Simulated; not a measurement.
# ScGa3Te: one candidate of a structure search

The task: take a trial cell of ScGa3Te to zero force and stress.

Computed with an electronic-structure code (DFT PBE, scalar-relativistic, plane waves, PAW, unless a step's input says otherwise).

1 further run of the same task is left out (for a known fault of the program).

## 1. Starting point

Symmetry: Pm-3m, No. 221, cubic system. Conventional cell: a = 4.612 Å, b = 4.612 Å, c = 4.612 Å, α = 90.00°, β = 90.00°, γ = 90.00°. Sc (site symmetry m-3m) has 12 Ga at 3.26 Å as nearest neighbours. Ga (site symmetry 4/mmm) has 2 Te at 2.31 Å as nearest neighbours. Around Te (site symmetry m-3m) lie 6 Ga at 2.31 Å.

Coordinates:

```
Sc Ga Te
1.0
     4.61245    0.00000    0.00000
     0.00000    4.61245    0.00000
     0.00000    0.00000    4.61245
Sc Ga Te
1 3 1
Direct
  0.50000 0.50000 0.50000
  0.50000 0.00000 0.00000
  0.00000 0.50000 0.00000
  0.00000 0.00000 0.50000
  0.00000 0.00000 0.00000
```

A structure generator made this guess: species swapped into a database cell of LuRu3C (Pm-3m, No. 221), with Sc on the Lu sites, Ga on the Ru sites and Te on the C sites. The dimensions are guesses.

## 2. A first look at the guess

File input.yaml:

```yaml
crystal:
  lattice:
    - [4.61244937, 0.0, 0.0]
    - [0.0, 4.61244937, 0.0]
    - [0.0, 0.0, 4.61244937]
  atoms:
    - { symbol: Sc, position: [0.5, 0.5, 0.5] }
    - { symbol: Ga, position: [0.5, 0.0, 0.0] }
    - { symbol: Ga, position: [0.0, 0.5, 0.0] }
    - { symbol: Ga, position: [0.0, 0.0, 0.5] }
    - { symbol: Te, position: [0.0, 0.0, 0.0] }
basis:
  ecutwfc: 420
kpoints:
  mp_grid: { grid: [4, 4, 4] }
hamiltonian:
  xc: pbe
scf:
  occupations: { method: gaussian, width: 0.1 }
  lower_state_search: "off"
output:
  forces: true
  stress: true
  eigenvalues: true
```

Command:

```bash
$ dft run input.yaml --threads 1 --pin off --max-ram 2560MiB --backend cpu --events-out ev --progress --plain --runs-dir out
```

What it wrote (excerpt; [...] marks lines left out):

```text
Warning: RAYON_NUM_THREADS=1 ignored (pool sized by the plan → 1); use --threads N
[...]
Pseudopotentials: kind: paw
Pseudopotential: Sc, paw, valence charge 11, recommended cutoff 420 eV (normal), Sc.paw
Pseudopotential: Ga, paw, valence charge 13, recommended cutoff 420 eV (normal), Ga.paw
Pseudopotential: Te, paw, valence charge 16, recommended cutoff 420 eV (normal), Te.paw
Functional definition: PBE
[...]
Crystal: 5 atoms, lattice volume = 98.128 Å³
Basis set: ecut = 420 eV, 1935 PW (Γ), exchange–correlation on 64×64×64 points (8 copies of the dense FFT grid, shifted against one another)
Bands: 40, of which v1, the nominal top of the filled ones, is band 33 counted from 1 (32 counted from 0)
Symmetry: 48 space group operations
Space group: Pm-3m (ITA 221), of the structure as read, at distance tolerance 4.6e-5 Å
k-points: 10 of 64
[...]
SCF iter   1: F=—  HF=-20457.775697 eV  |F-HF|=—  |Δ(HF+E_count)|=         —  Δρ=9.22e-3  dr2=2.63e-1  ethr=1.77e-3  ⟨swp⟩=7.3  Hψ=1857  notcnv=0
[...]
SCF iter   8: F=-20457.723616 eV  HF=-20457.723616 eV  |F-HF|=1.95e-8  |Δ(HF+E_count)|=   1.63e-8  Δρ=3.83e-6  dr2=2.73e-8  ethr=1.52e-10  ⟨swp⟩=10.4  Hψ=1870  notcnv=0
[...]
SCF converged after 8 iterations
Free energy (F): -20457.723616 eV
[...]
E sigma→0 (E₀):  -20457.715586 eV
Entropy (-TS):   -0.016060 eV (-3.212 meV/atom)
Fermi energy:    11.779691 eV
[...]
--- Forces (eV/Å), atoms counted from 1 ---
  atom   1  Sc     0.00000000    -0.00000000     0.00000000
  atom   2  Ga     0.00000000    -0.00000000     0.00000000
  atom   3  Ga     0.00000000     0.00000000    -0.00000000
  atom   4  Ga     0.00000000     0.00000000    -0.00000000
  atom   5  Te    -0.00000000    -0.00000000     0.00000000
[...]
--- Stress (GPa, compression-positive) ---
       37.908589       0.000000      -0.000000
        0.000000      37.908589       0.000000
        0.000000       0.000000      37.908589
  P = ⅓ Tr σ = 37.9086 GPa (379.086 kbar)
--- Band table (eV; the first three rows and the last of 10) ---
[...]
```

It took 2.9 s on 1 thread of Arm Neoverse V1, shared host; peak memory 0.37 GiB.

From the probe: pressure 37.9 GPa, largest force 0.00 eV/Å, gap on this mesh none (metal). A cheap, loose relaxation comes first.

## 3. Rough relaxation on the coarse mesh

input.yaml, as its differences from that of step 2:

```diff
@@ -24 +24,6 @@
   eigenvalues: true
+relax:
+  adjacent_minimum: "off"
+  f_tol: 0.04
+  max_steps: 70
+  cell: { stress_tol: 0.4 }
```

Command:

```bash
$ dft run input.yaml --threads 1 --pin off --max-ram 2560MiB --backend cpu --events-out ev --progress --plain --runs-dir out
```

What it wrote:

```text
Warning: RAYON_NUM_THREADS=1 ignored (pool sized by the plan → 1); use --threads N
Engine: dft, aarch64-unknown-linux-gnu
Pseudopotentials: kind: paw
Pseudopotential: Sc, paw, valence charge 11, recommended cutoff 420 eV (normal), Sc.paw
Pseudopotential: Ga, paw, valence charge 13, recommended cutoff 420 eV (normal), Ga.paw
Pseudopotential: Te, paw, valence charge 16, recommended cutoff 420 eV (normal), Te.paw
Functional definition: PBE
  parameter kappa = 0.804
  parameter beta = 0.06672455060314922
  exchange = pbe_x(kappa = kappa, mu = beta*pi^2/3)
  correlation = pbe_c(beta = beta)
Crystal: 5 atoms, lattice volume = 98.128 Å³
Basis set: ecut = 420 eV, 1935 PW (Γ), exchange–correlation on 64×64×64 points (8 copies of the dense FFT grid, shifted against one another)
Bands: 40, of which v1, the nominal top of the filled ones, is band 33 counted from 1 (32 counted from 0)
Symmetry: 48 space group operations
Space group: Pm-3m (ITA 221), of the structure as read, at distance tolerance 4.6e-5 Å
k-points: 10 of 64
Non-local potential: Sc, projectors of the file, l = 0: 3, l = 1: 2, l = 2: 3, l = 3: 1
Non-local potential: Ga, projectors of the file, l = 0: 2, l = 1: 2, l = 2: 3, l = 3: 1
Non-local potential: Te, projectors of the file, l = 0: 2, l = 1: 2, l = 2: 2, l = 3: 2
PAW form: soft (Blöchl's): semilocal exchange-correlation on the pseudo side does not see the compensation charge
PAW one-centre angular grid: Sc, 590 points (default); XC on 64 Gauss nodes
PAW one-centre angular grid: Ga, 590 points (default); XC on 64 Gauss nodes
PAW one-centre angular grid: Te, 590 points (default); XC on 64 Gauss nodes
Initial density: superposition of atomic densities (neutral atoms: chi_scale 0, normalization atom), corrected by the library's trained network
Initial wavefunctions: pseudopotential atomic-orbital guess
Functional: x = pbe(κ = 0.804, μ = 0.2195149727645171), c = pbe(β = 0.06672455060314922)
SCF iter   1: F=—  HF=-20457.775697 eV  |F-HF|=—  |Δ(HF+E_count)|=         —  Δρ=9.22e-3  dr2=2.63e-1  ethr=1.77e-3  ⟨swp⟩=7.3  Hψ=1857  notcnv=0
preconditioner: auto → Resta (q_TF=auto, 2.554 Å⁻¹)  ε∞=4.7  [insulator: Δε(μ)=0.187 eV  Ē_g=13.523 eV  σ=0.100 eV  W_gap=0.75  n_scr=26 (ndim 8)  ℏωp=26.0 eV  f_vac=0.000  D(μ)=2.34/eV (n_scr^D=18)  ε∞_Penn≈4.7]
SCF iter   2: F=—  HF=-20457.735771 eV  |F-HF|=—  |Δ(HF+E_count)|=   3.99e-2  Δρ=4.30e-3  dr2=6.12e-2  ethr=3.98e-4  ⟨swp⟩=2.0  Hψ=523  notcnv=0  defer=8
SCF iter   3: F=—  HF=-20457.724053 eV  |F-HF|=—  |Δ(HF+E_count)|=   1.17e-2  Δρ=9.40e-4  dr2=1.08e-3  ethr=9.27e-5  ⟨swp⟩=2.1  Hψ=475  notcnv=0  defer=8
SCF iter   4: F=—  HF=-20457.723928 eV  |F-HF|=—  |Δ(HF+E_count)|=   1.25e-4  Δρ=5.23e-4  dr2=1.74e-4  ethr=1.64e-6  ⟨swp⟩=2.0  Hψ=645  notcnv=0  defer=8
SCF iter   5: F=—  HF=-20457.723755 eV  |F-HF|=—  |Δ(HF+E_count)|=   1.72e-4  Δρ=1.65e-4  dr2=5.12e-5  ethr=2.63e-7  ⟨swp⟩=2.0  Hψ=618  notcnv=0  defer=8
SCF iter   6: F=—  HF=-20457.723617 eV  |F-HF|=—  |Δ(HF+E_count)|=   1.38e-4  Δρ=6.74e-5  dr2=1.02e-5  ethr=7.77e-8  ⟨swp⟩=2.8  Hψ=712  notcnv=0  defer=11
SCF iter   7: F=—  HF=-20457.723616 eV  |F-HF|=—  |Δ(HF+E_count)|=   1.42e-6  Δρ=1.26e-5  dr2=2.90e-7  ethr=1.54e-8  ⟨swp⟩=1.8  Hψ=414  notcnv=0  defer=14
SCF iter   8: F=-20457.723616 eV  HF=-20457.723616 eV  |F-HF|=1.95e-8  |Δ(HF+E_count)|=   1.63e-8  Δρ=3.83e-6  dr2=2.73e-8  ethr=1.52e-10  ⟨swp⟩=10.4  Hψ=1870  notcnv=0
SCF 1 converged in 8 iterations: F = -20457.723616 eV  dr2 = 2.73e-8
relax step   1: F+E_penalty+E_count = -20457.72361604 eV  Δ(F+E_penalty+E_count) = +0.000e0 eV  max|allowed force component| = 2.179e-29 eV/Å  Δτ_max = 0.0000 Å  P = +37.909 GPa  Ω = 98.128 Å³  (8 SCF iters, dr2 threshold 1.00e-7 eV, accepted)
Crystal: 5 atoms, lattice volume = 113.191 Å³
Basis set: ecut = 420 eV, 2205 PW (Γ), exchange–correlation on 64×64×64 points (8 copies of the dense FFT grid, shifted against one another)
Initial density: handed on by an earlier stage of this run
Initial wavefunctions: those handed on with the density
iter 1 solved again at ethr=1.22e-4 eV; its pass at ethr=3.10e-3 eV (dr2=8.06e-2 eV) is discarded
SCF iter   1: F=—  HF=-20460.253989 eV  |F-HF|=—  |Δ(HF+E_count)|=         —  Δρ=6.18e-3  dr2=7.95e-2  ethr=1.22e-4  ⟨swp⟩=1.9  Hψ=2194  notcnv=0
preconditioner: auto → Kerker (q_TF=auto, 2.494 Å⁻¹)  [metal: Δε(μ)=0.058 eV  Ē_g=12.972 eV  σ=0.100 eV  W_gap=0.30  n_scr=26 (ndim 8)  ℏωp=24.2 eV  f_vac=0.000  D(μ)=6.11/eV (n_scr^D=56)]
SCF iter   2: F=—  HF=-20460.243177 eV  |F-HF|=—  |Δ(HF+E_count)|=   1.08e-2  Δρ=3.24e-3  dr2=2.53e-2  ethr=1.20e-4  ⟨swp⟩=1.5  Hψ=406  notcnv=0
SCF iter   3: F=—  HF=-20460.237924 eV  |F-HF|=—  |Δ(HF+E_count)|=   5.25e-3  Δρ=8.66e-4  dr2=1.33e-3  ethr=3.83e-5  ⟨swp⟩=2.0  Hψ=628  notcnv=0
SCF iter   4: F=—  HF=-20460.237233 eV  |F-HF|=—  |Δ(HF+E_count)|=   6.91e-4  Δρ=5.14e-4  dr2=2.06e-4  ethr=2.02e-6  ⟨swp⟩=2.0  Hψ=637  notcnv=0
SCF iter   5: F=—  HF=-20460.237308 eV  |F-HF|=—  |Δ(HF+E_count)|=   7.52e-5  Δρ=9.14e-5  dr2=3.49e-5  ethr=3.13e-7  ⟨swp⟩=2.0  Hψ=653  notcnv=0
SCF iter   6: F=—  HF=-20460.237297 eV  |F-HF|=—  |Δ(HF+E_count)|=   1.08e-5  Δρ=3.28e-5  dr2=2.49e-6  ethr=5.29e-8  ⟨swp⟩=2.0  Hψ=727  notcnv=0
SCF iter   7: F=-20460.237297 eV  HF=-20460.237297 eV  |F-HF|=2.57e-7  |Δ(HF+E_count)|=   2.07e-7  Δρ=1.23e-5  dr2=3.59e-7  ethr=7.58e-10  ⟨swp⟩=7.8  Hψ=1949  notcnv=0
SCF 2 converged in 7 iterations: F = -20460.237297 eV  dr2 = 3.59e-7
relax step   2: F+E_penalty+E_count = -20460.23729680 eV  Δ(F+E_penalty+E_count) = -2.514e0 eV  max|allowed force component| = 6.413e-29 eV/Å  Δτ_max = 0.0000 Å  P = +17.803 GPa  Ω = 113.191 Å³  energy of the carried Pulay correction = -4.505e-3 eV  (7 SCF iters, dr2 threshold 5.00e-7 eV, accepted)
Crystal: 5 atoms, lattice volume = 130.088 Å³
Basis set: ecut = 420 eV, 2517 PW (Γ), exchange–correlation on 64×64×64 points (8 copies of the dense FFT grid, shifted against one another)
iter 1 solved again at ethr=6.81e-5 eV; its pass at ethr=3.10e-3 eV (dr2=4.50e-2 eV) is discarded
SCF iter   1: F=—  HF=-20461.417375 eV  |F-HF|=—  |Δ(HF+E_count)|=         —  Δρ=4.44e-3  dr2=4.49e-2  ethr=6.81e-5  ⟨swp⟩=2.0  Hψ=2350  notcnv=0
preconditioner: auto → Kerker (q_TF=auto, 2.437 Å⁻¹)  [metal: Δε(μ)=0.058 eV  Ē_g=12.557 eV  σ=0.100 eV  W_gap=0.31  n_scr=26 (ndim 8)  ℏωp=22.6 eV  f_vac=0.000  D(μ)=5.86/eV (n_scr^D=56)]
SCF iter   2: F=—  HF=-20461.412605 eV  |F-HF|=—  |Δ(HF+E_count)|=   4.77e-3  Δρ=2.53e-3  dr2=1.61e-2  ethr=6.80e-5  ⟨swp⟩=1.4  Hψ=405  notcnv=0
SCF iter   3: F=—  HF=-20461.409533 eV  |F-HF|=—  |Δ(HF+E_count)|=   3.07e-3  Δρ=4.81e-4  dr2=4.64e-4  ethr=2.44e-5  ⟨swp⟩=2.9  Hψ=648  notcnv=0
SCF iter   4: F=—  HF=-20461.409239 eV  |F-HF|=—  |Δ(HF+E_count)|=   2.94e-4  Δρ=3.62e-4  dr2=1.30e-4  ethr=7.03e-7  ⟨swp⟩=3.6  Hψ=904  notcnv=0
SCF iter   5: F=—  HF=-20461.409685 eV  |F-HF|=—  |Δ(HF+E_count)|=   4.46e-4  Δρ=9.03e-5  dr2=4.11e-5  ethr=1.97e-7  ⟨swp⟩=2.0  Hψ=618  notcnv=0
SCF iter   6: F=—  HF=-20461.409674 eV  |F-HF|=—  |Δ(HF+E_count)|=   1.09e-5  Δρ=3.72e-5  dr2=4.41e-6  ethr=6.22e-8  ⟨swp⟩=2.1  Hψ=671  notcnv=0
SCF iter   7: F=-20461.409674 eV  HF=-20461.409674 eV  |F-HF|=2.07e-7  |Δ(HF+E_count)|=   3.35e-8  Δρ=1.31e-5  dr2=4.30e-7  ethr=7.58e-10  ⟨swp⟩=5.8  Hψ=2164  notcnv=0
SCF 3 converged in 7 iterations: F = -20461.409674 eV  dr2 = 4.30e-7
relax step   3: F+E_penalty+E_count = -20461.40967369 eV  Δ(F+E_penalty+E_count) = -1.172e0 eV  max|allowed force component| = 1.189e-29 eV/Å  Δτ_max = 0.0000 Å  P = +5.703 GPa  Ω = 130.088 Å³  energy of the carried Pulay correction = -8.857e-3 eV  (7 SCF iters, dr2 threshold 5.00e-7 eV, accepted)
[... 12 lines left out ...]
relax step   4: F+E_penalty+E_count = -20461.61359975 eV  Δ(F+E_penalty+E_count) = -2.039e-1 eV  max|allowed force component| = 1.945e-29 eV/Å  Δτ_max = 0.0000 Å  P = +1.244 GPa  Ω = 139.910 Å³  energy of the carried Pulay correction = -1.111e-2 eV  (7 SCF iters, dr2 threshold 5.00e-7 eV, accepted)
[... 11 lines left out ...]
relax step   5: F+E_penalty+E_count = -20461.62525093 eV  Δ(F+E_penalty+E_count) = -1.165e-2 eV  max|allowed force component| = 6.981e-30 eV/Å  Δτ_max = 0.0000 Å  P = +0.076 GPa  Ω = 142.918 Å³  energy of the carried Pulay correction = -1.176e-2 eV  (6 SCF iters, dr2 threshold 5.00e-7 eV, accepted)
[... 13 lines left out ...]
relax step   6: F+E_penalty+E_count = -20461.70927570 eV  Δ(F+E_penalty+E_count) = -8.402e-2 eV  max|allowed force component| = 1.889e-29 eV/Å  Δτ_max = 0.0000 Å  P = +1.310 GPa  Ω = 142.918 Å³  stress off target by 1.31e0 GPa  SCF on the basis re-selected at this cell (its energy is not comparable with the rows above)  (8 SCF iters)
[... 12 lines left out ...]
relax step   7: F+E_penalty+E_count = -20461.72688328 eV  Δ(F+E_penalty+E_count) = -1.761e-2 eV  max|allowed force component| = 1.901e-29 eV/Å  Δτ_max = 0.0000 Å  P = +0.393 GPa  Ω = 146.395 Å³  energy of the carried Pulay correction = -6.771e-4 eV  (6 SCF iters, dr2 threshold 5.00e-7 eV, accepted)
iter 1 solved again at ethr=3.25e-7 eV; its pass at ethr=3.10e-3 eV (dr2=2.15e-4 eV) is discarded
SCF iter   1: F=—  HF=-20461.725241 eV  |F-HF|=—  |Δ(HF+E_count)|=         —  Δρ=3.81e-4  dr2=5.06e-6  ethr=3.25e-7  ⟨swp⟩=3.3  Hψ=2598  notcnv=0
preconditioner: auto → Kerker (q_TF=auto, 2.389 Å⁻¹)  [metal: Δε(μ)=0.077 eV  Ē_g=12.164 eV  σ=0.100 eV  W_gap=0.40  n_scr=32 (ndim 8)  ℏωp=21.3 eV  f_vac=0.000  D(μ)=5.86/eV (n_scr^D=56)]
SCF iter   2: F=—  HF=-20461.726877 eV  |F-HF|=—  |Δ(HF+E_count)|=   1.64e-3  Δρ=1.93e-4  dr2=1.38e-6  ethr=7.67e-9  ⟨swp⟩=2.7  Hψ=660  notcnv=0
SCF iter   3: F=—  HF=-20461.727446 eV  |F-HF|=—  |Δ(HF+E_count)|=   5.69e-4  Δρ=1.98e-5  dr2=2.66e-8  ethr=2.10e-9  ⟨swp⟩=2.0  Hψ=620  notcnv=0
SCF iter   4: F=—  HF=-20461.727451 eV  |F-HF|=—  |Δ(HF+E_count)|=   5.65e-6  Δρ=2.15e-6  dr2=5.37e-9  ethr=4.02e-11  ⟨swp⟩=2.0  Hψ=637  notcnv=0
iter 5 did not close the SCF: its close was put off for the readings that it lacked (scf_convergence_deferred on its scf_iter line)
SCF iter   5: F=-20461.727451 eV  HF=-20461.727451 eV  |F-HF|=4.63e-9  |Δ(HF+E_count)|=   3.32e-9  Δρ=8.96e-7  dr2=1.15e-9  ethr=8.13e-12  ⟨swp⟩=2.0  Hψ=568  notcnv=0
SCF iter   6: F=-20461.727451 eV  HF=-20461.727451 eV  |F-HF|=9.46e-11  |Δ(HF+E_count)|=   5.08e-9  Δρ=2.26e-7  dr2=1.56e-10  ethr=1.74e-12  ⟨swp⟩=2.6  Hψ=1447  notcnv=0
SCF 8 converged in 6 iterations: F = -20461.727451 eV  dr2 = 1.56e-10
relax step   8: F+E_penalty+E_count = -20461.72745146 eV  Δ(F+E_penalty+E_count) = -5.682e-4 eV  max|allowed force component| = 2.817e-29 eV/Å  Δτ_max = 0.0000 Å  P = +0.388 GPa  Ω = 146.395 Å³  stress off target by 3.88e-1 GPa  SCF on the basis re-selected at this cell (its energy is not comparable with the rows above)  (6 SCF iters)
basis re-selected at this cell: Δ(F+E_penalty+E_count) = -5.682e-4 eV, ΔP = -0.005 GPa vs the last step (what re-selecting the basis moved, of the pressure what is left beyond the Pulay correction that the steps carried, after the strain that the cell walked since its last selection, with what the two solves' SCF thresholds leave and, on support functions, any second-order correction that the steps lacked; it is no measure of the basis error at this ecutwfc). This SCF's stress stands 3.88e-1 GPa from its target on what of the cell is left free (relax.cell.stress_tol is 4.00e-1 GPa) and its largest allowed force component is 2.82e-29 eV/Å (relax.f_tol is 4.00e-2 eV/Å): within both
SCF converged after 6 iterations
Free energy (F): -20461.727451 eV
Harris-Foulkes:  -20461.727451 eV  (|F-HF|=9.46e-11)
Internal energy: -20461.698138 eV  (E = F + TS)
E sigma→0 (E₀):  -20461.712795 eV
Entropy (-TS):   -0.029314 eV (-5.863 meV/atom)
Fermi energy:    7.034099 eV
--- Per-component energies (eV) ---
  E_band       = -731.632082
  E_kinetic    = 779.196606
  E_local      = -9179.739995  (includes V_loc(G=0)·N_el)
  E_nonlocal   = 1038.473088
  E_hartree    = 4370.646446
  E_xc         = -433.396918
  E_vxc        = -402.901944  (∫ρ·V_xc dr)
  E_paw        = -11571.614758  (= ΣΔE_a)
  E_vpaw       = -1707.951824  (= ΣTr[D̂ρ^β])
  E_aug_tail   = -0.000497  (compensation charges beyond the density's cutoff)
  E_ewald      = -5465.262109
  E_smearing   = -0.029314  (= −TS)
  E_closure    = 0.000000  (closes the sum)
  Σ components = -20461.727451   (vs F -20461.727451, Δ=0.00e0)
--- Forces (eV/Å), atoms counted from 1 ---
  atom   1  Sc     0.00000000     0.00000000    -0.00000000
  atom   2  Ga     0.00000000     0.00000000    -0.00000000
  atom   3  Ga    -0.00000000    -0.00000000     0.00000000
  atom   4  Ga     0.00000000     0.00000000     0.00000000
  atom   5  Te    -0.00000000    -0.00000000     0.00000000
  max |Σ_I F_I| component: 2.74e-29 eV/Å
--- Stress (GPa, compression-positive) ---
        0.387736       0.000000       0.000000
        0.000000       0.387736       0.000000
        0.000000       0.000000       0.387736
  P = ⅓ Tr σ = 0.3877 GPa (3.877 kbar)
--- Band table (eV; the first three rows and the last of 10) ---
  k-point 0: bands = ["-44.0760", "-31.0856", "-31.0856", "-31.0617", "-31.0617", "-31.0617", "-22.6497", "-22.6497", "-22.6497", "-8.5231", "-8.0359", "-8.0359", "-8.0217", "-8.0217", "-8.0217", "-7.9574", "-7.9574", "-7.9557", "-7.9557", "-7.9557", "-7.9506", "-7.9506", "-7.9506", "-7.9250", "-5.8825", "1.7404", "1.7404", "1.7404", "2.2764", "2.3034", "2.3034", "7.6454", "7.6454", "7.6454", "7.7087", "7.7087", "8.3701", "8.3701", "8.3701", "9.3472"]
  k-point 1: bands = ["-44.0760", "-31.0856", "-31.0852", "-31.0617", "-31.0617", "-31.0617", "-22.6499", "-22.6496", "-22.6496", "-8.4564", "-8.0603", "-8.0357", "-8.0211", "-8.0135", "-8.0135", "-7.9668", "-7.9668", "-7.9568", "-7.9557", "-7.9531", "-7.9512", "-7.9506", "-7.9506", "-7.9287", "-5.8778", "0.0391", "1.8333", "1.8333", "2.3905", "2.4288", "4.9234", "6.9802", "7.0732", "7.3976", "7.3976", "7.6740", "7.8127", "7.8127", "7.8574", "9.6032"]
  k-point 2: bands = ["-44.0760", "-31.0856", "-31.0847", "-31.0617", "-31.0617", "-31.0617", "-22.6502", "-22.6496", "-22.6496", "-8.3752", "-8.0978", "-8.0356", "-8.0204", "-7.9935", "-7.9935", "-7.9899", "-7.9899", "-7.9562", "-7.9557", "-7.9518", "-7.9507", "-7.9507", "-7.9465", "-7.9349", "-5.8727", "-0.6627", "1.9335", "1.9335", "2.4869", "2.5982", "6.1552", "6.5941", "7.2149", "7.2149", "7.3079", "7.3079", "7.4557", "7.7035", "8.6066", "9.5540"]
  k-point 9: bands = ["-44.0760", "-31.0843", "-31.0843", "-31.0616", "-31.0616", "-31.0616", "-22.6501", "-22.6501", "-22.6501", "-8.1106", "-8.1106", "-8.1106", "-7.9948", "-7.9948", "-7.9948", "-7.9894", "-7.9894", "-7.9894", "-7.9679", "-7.9447", "-7.9447", "-7.9358", "-7.9358", "-7.9358", "-5.9415", "-0.2495", "-0.2495", "-0.2495", "4.9849", "4.9849", "4.9849", "7.1642", "7.5735", "7.5735", "7.5735", "7.9341", "7.9341", "8.9048", "8.9048", "8.9048"]
--- Relaxed structure (6 steps of the walk, 6 accepted, 2 SCFs on fresh bases) ---
  F+E_penalty+E_count = -20461.72745146 eV   max|allowed force component| = 2.817e-29 eV/Å   (the final SCF, on the basis selected at the relaxed cell)
  cell:  # Å, volume = 146.3950 Å³
    - [5.270381422983782, 1.0016841887839028e-32, 7.703719777548943e-34]
    - [5.908191339812927e-33, 5.270381422983782, -3.209883240645393e-34]
    - [3.851859888774471e-33, -3.209883240645393e-34, 5.270381422983782]
  atoms:
    - { symbol: Sc, position: [0.5, 0.5, 0.5] }
    - { symbol: Ga, position: [0.5, -3.8275450650511e-36, -8.698966057912453e-38] }
    - { symbol: Ga, position: [9.655852323039666e-36, 0.5, 1.217855247938397e-36] }
    - { symbol: Ga, position: [1.0960697231569419e-35, -4.697441670691997e-36, 0.5] }
    - { symbol: Te, position: [3.4578390076349384e-36, -4.697441670702286e-36, 2.3922156655342125e-37] }
```

Wall time 29 s (1 thread of Arm Neoverse V1, shared host); peak memory 0.42 GiB.

Relaxation path:

| step | energy from step 1 (eV/cell) | largest force component (eV/Å) | pressure (GPa) | volume (Å³) |
| --- | --- | --- | --- | --- |
| 1 | 0.0000 | 0.0000 | 37.91 | 98.13 |
| 2 | -2.5137 | 0.0000 | 17.80 | 113.19 |
| 3 | -3.6861 | 0.0000 | 5.70 | 130.09 |
| 4 | -3.8900 | 0.0000 | 1.24 | 139.91 |
| 5 | -3.9016 | 0.0000 | 0.08 | 142.92 |
| 6 | -3.9857 | 0.0000 | 1.31 | 142.92 |
| 7 | -4.0033 | 0.0000 | 0.39 | 146.39 |
| 8 | -4.0038 | 0.0000 | 0.39 | 146.39 |

Step 1 is the start. Steps 6, 8 each repeat the geometry before them on a plane-wave basis chosen anew, so the energy can jump there without any move.

|  | before | after | change |
| --- | --- | --- | --- |
| a (Å) | 4.612 | 5.270 | +14.3 % |
| b (Å) | 4.612 | 5.270 | +14.3 % |
| c (Å) | 4.612 | 5.270 | +14.3 % |
| volume (Å³/atom) | 19.63 | 29.28 | +49.2 % |
| shortest distance (Å) | 2.306 | 2.635 | +14.3 % |
| space group (0.01 Å) | Pm-3m | Pm-3m | same |

Forces and stress were held to the start's 48 operations: a distortion of lower symmetry was not tested.

(Continued in part 2 of 2.)
